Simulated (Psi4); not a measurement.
# CH4F2Si (SMILES C[SiH](F)F) at M06-L/cc-pVDZ

What is the energy change on altering one bond length of CH4F2Si at M06-L/cc-pVDZ? 

The calculation is run with Psi4 1.11.

1 further run of the same task is left out (set aside as unsound or not needed).

## (1) The molecule

CH4F2Si: 8 atoms, total charge 0, spin state singlet. As SMILES, `C[SiH](F)F`. The shape is that of a PBE0-D4/def2-TZVP optimisation.

Bond lengths: C1–Si2 1.840 Å, Si2–F3 1.591 Å, Si2–F4 1.591 Å, C1–H5 1.092 Å, C1–H6 1.093 Å, C1–H7 1.093 Å, Si2–H8 1.477 Å. Some angles: C1–Si2–F3 109.8°, C1–Si2–F4 109.8°, F3–Si2–F4 106.8°, C1–Si2–H8 114.8°, F3–Si2–H8 107.6°, F4–Si2–H8 107.6°, Si2–C1–H5 110.7°, Si2–C1–H6 110.6°, Si2–C1–H7 110.6°, H5–C1–H6 108.3°.

## (2) The energy at M06-L/cc-pVDZ

The input, ch4f2si.xyz:

```xyz
8
CH4F2Si
C     -0.387100     0.881700    -0.174700
Si     0.329300    -0.775200     0.180600
F      1.916300    -0.678300     0.226700
F     -0.035400    -1.783900    -0.994000
H     -0.013400     1.269000    -1.125400
H     -0.122700     1.591000     0.613300
H     -1.476800     0.824400    -0.231400
H     -0.118100    -1.385700     1.449000
```

The input, run_ase.py:

```python
import numpy as np
from ase.calculators.psi4 import Psi4
from ase.io import read

atoms = read('ch4f2si.xyz')
calc = Psi4(atoms=atoms, method='m06-l', basis='cc-pVDZ', memory='2200MB', num_threads=1, charge=0, multiplicity=1, label='ch4f2si')
calc.psi4.set_options({'puream': True, 'e_convergence': 1e-09, 'd_convergence': 1e-08, 'scf_type': 'pk', 'dft_radial_points': 99, 'dft_spherical_points': 590})
atoms.calc = calc

print(f'energy: {atoms.get_potential_energy():.6f} eV')
```

Command:

```sh
$ python run_ase.py
```

ch4f2si.dat:

```text
[...]
  Running in c1 symmetry.
[...]
  Nuclear repulsion =  183.047944540804366
[...]
  Multiplicity = 1
[...]
  Nalpha       = 21
  Nbeta        = 21
[...]
    Number of basis functions: 80
[...]
   @RKS iter   1:  -529.52400131586296   -3.04403e-01   9.64314e-03 DIIS/ADIIS
[...]
   @RKS iter  12:  -529.78949415620332   -1.13687e-13   5.95560e-09 DIIS
[...]
    Orbital Energies [Eh]
    ---------------------
    Doubly Occupied:
       1A    -65.915800     2A    -24.498115     3A    -24.498108
       4A    -10.060264     5A     -5.317483     6A     -3.629955
       7A     -3.627035     8A     -3.623067     9A     -1.182230
      10A     -1.165344    11A     -0.687763    12A     -0.517084
      13A     -0.443516    14A     -0.429546    15A     -0.412825
      16A     -0.392426    17A     -0.382726    18A     -0.373294
      19A     -0.361713    20A     -0.356419    21A     -0.297827
[...]
  @RKS Final Energy:  -529.78949415620332
   => Energetics <=
    Nuclear Repulsion Energy =            183.0479445408043659
    One-Electron Energy =               -1098.0505601102961464
    Two-Electron Energy =                 434.1474989118879648
    DFT Exchange-Correlation Energy =     -48.9343774985994244
    Empirical Dispersion Energy =           0.0000000000000000
    VV10 Nonlocal Energy =                  0.0000000000000000
    Total Energy =                       -529.7894941562033182
[...]
 Multipole Moments:
 ------------------------------------------------------------------------------------
     Multipole            Electronic (a.u.)      Nuclear  (a.u.)        Total (a.u.)
 ------------------------------------------------------------------------------------
 L = 1.  Multiply by 2.5417464519 to convert [e a0] to [Debye]
 Dipole X            :          3.7528935           -4.2762117           -0.5233181
 Dipole Y            :         -5.1103477            5.7380870            0.6277393
 Dipole Z            :         -1.3718024            1.6399405            0.2681381
 Magnitude           :                                                    0.8601259
[...]
```

The script printed:

```text
energy: -14416.306437 eV
```

It took 24 s on 1 thread of Intel Xeon 6975P-C (Granite Rapids), shared host; peak memory 1.5 GiB.

## (3) The distorted shape

The input, ch4f2si.py:

```python
import psi4

psi4.set_memory('2200 MB')
psi4.set_num_threads(1)
psi4.set_output_file('ch4f2si.out', False)

geom = psi4.geometry("""
C     -0.602015     1.378759    -0.281288
Si     0.329300    -0.775200     0.180600
F      1.916300    -0.678300     0.226700
F     -0.035400    -1.783900    -0.994000
H     -0.228315     1.766059    -1.231988
H     -0.337615     2.088059     0.506712
H     -1.691715     1.321459    -0.337988
H     -0.118100    -1.385700     1.449000
symmetry c1
""")

psi4.set_options({
    'puream': True,
    'e_convergence': 1e-09,
    'd_convergence': 1e-08,
    'scf_type': 'pk',
    'dft_radial_points': 99,
    'dft_spherical_points': 590,
})

energy_value = psi4.energy("m06-l/cc-pVDZ")
print('E =', round(energy_value, 9))
```

Command:

```sh
$ python ch4f2si.py
```

ch4f2si.out:

```text
[...]
  Running in c1 symmetry.
[...]
  Nuclear repulsion =  171.564865258876523
[...]
  Multiplicity = 1
[...]
  Nalpha       = 21
  Nbeta        = 21
[...]
    Number of basis functions: 80
[...]
   @RKS iter   1:  -529.43171166398383   -4.94356e-01   9.92085e-03 ADIIS/DIIS
[...]
   @RKS iter  11:  -529.73683250415559   -4.32010e-12   5.96006e-09 DIIS
[...]
    Orbital Energies [Eh]
    ---------------------
    Doubly Occupied:
       1A    -65.946824     2A    -24.512925     3A    -24.512918
       4A    -10.073955     5A     -5.343144     6A     -3.655458
       7A     -3.652788     8A     -3.649552     9A     -1.195481
      10A     -1.178629    11A     -0.646565    12A     -0.531075
      13A     -0.453615    14A     -0.436345    15A     -0.419642
      16A     -0.389578    17A     -0.378721    18A     -0.365981
      19A     -0.361941    20A     -0.359870    21A     -0.267125
[...]
  @RKS Final Energy:  -529.73683250415559
   => Energetics <=
    Nuclear Repulsion Energy =            171.5648652588765231
    One-Electron Energy =               -1074.7437277412586809
    Two-Electron Energy =                 422.2425728268610783
    DFT Exchange-Correlation Energy =     -48.8005428486345352
    Empirical Dispersion Energy =           0.0000000000000000
    VV10 Nonlocal Energy =                  0.0000000000000000
    Total Energy =                       -529.7368325041555863
[...]
 Multipole Moments:
 ------------------------------------------------------------------------------------
     Multipole            Electronic (a.u.)      Nuclear  (a.u.)        Total (a.u.)
 ------------------------------------------------------------------------------------
 L = 1.  Multiply by 2.5417464519 to convert [e a0] to [Debye]
 Dipole X            :          4.4093724           -4.8064238           -0.3970514
 Dipole Y            :         -6.6538225            6.9643705            0.3105480
 Dipole Z            :         -1.0234092            1.3769796            0.3535704
 Magnitude           :                                                    0.6157125
[...]
```

On the terminal:

```text
E = -529.736832504
```

Run time: 21 s. Hardware: 1 thread of Intel Xeon 6975P-C (Granite Rapids), shared host; peak memory 1.4 GiB.

## (4) Results

At M06-L/cc-pVDZ:

| quantity | value |
| --- | --- |
| first shape: total energy | -529.78949 Eh |
| first shape: dipole moment | 2.19 D |
| first shape: HOMO energy | -8.10 eV |
| first shape: LUMO energy | 1.23 eV |
| first shape: HOMO–LUMO gap | 9.34 eV |
| distorted shape: total energy | -529.73683 Eh |
| distorted shape: dipole moment | 1.56 D |
| distorted shape: HOMO energy | -7.27 eV |
| distorted shape: LUMO energy | -0.55 eV |
| distorted shape: HOMO–LUMO gap | 6.72 eV |
| energy change with the C1–Si2 bond stretched from 1.840 to 2.392 Å | 1.433 eV |

**Reading.** With the C1–Si2 bond stretched from 1.840 to 2.392 Å the energy rises by 1.43 eV (138 kJ/mol). The first shape isn't relaxed at this level, so the change isn't measured from a minimum.
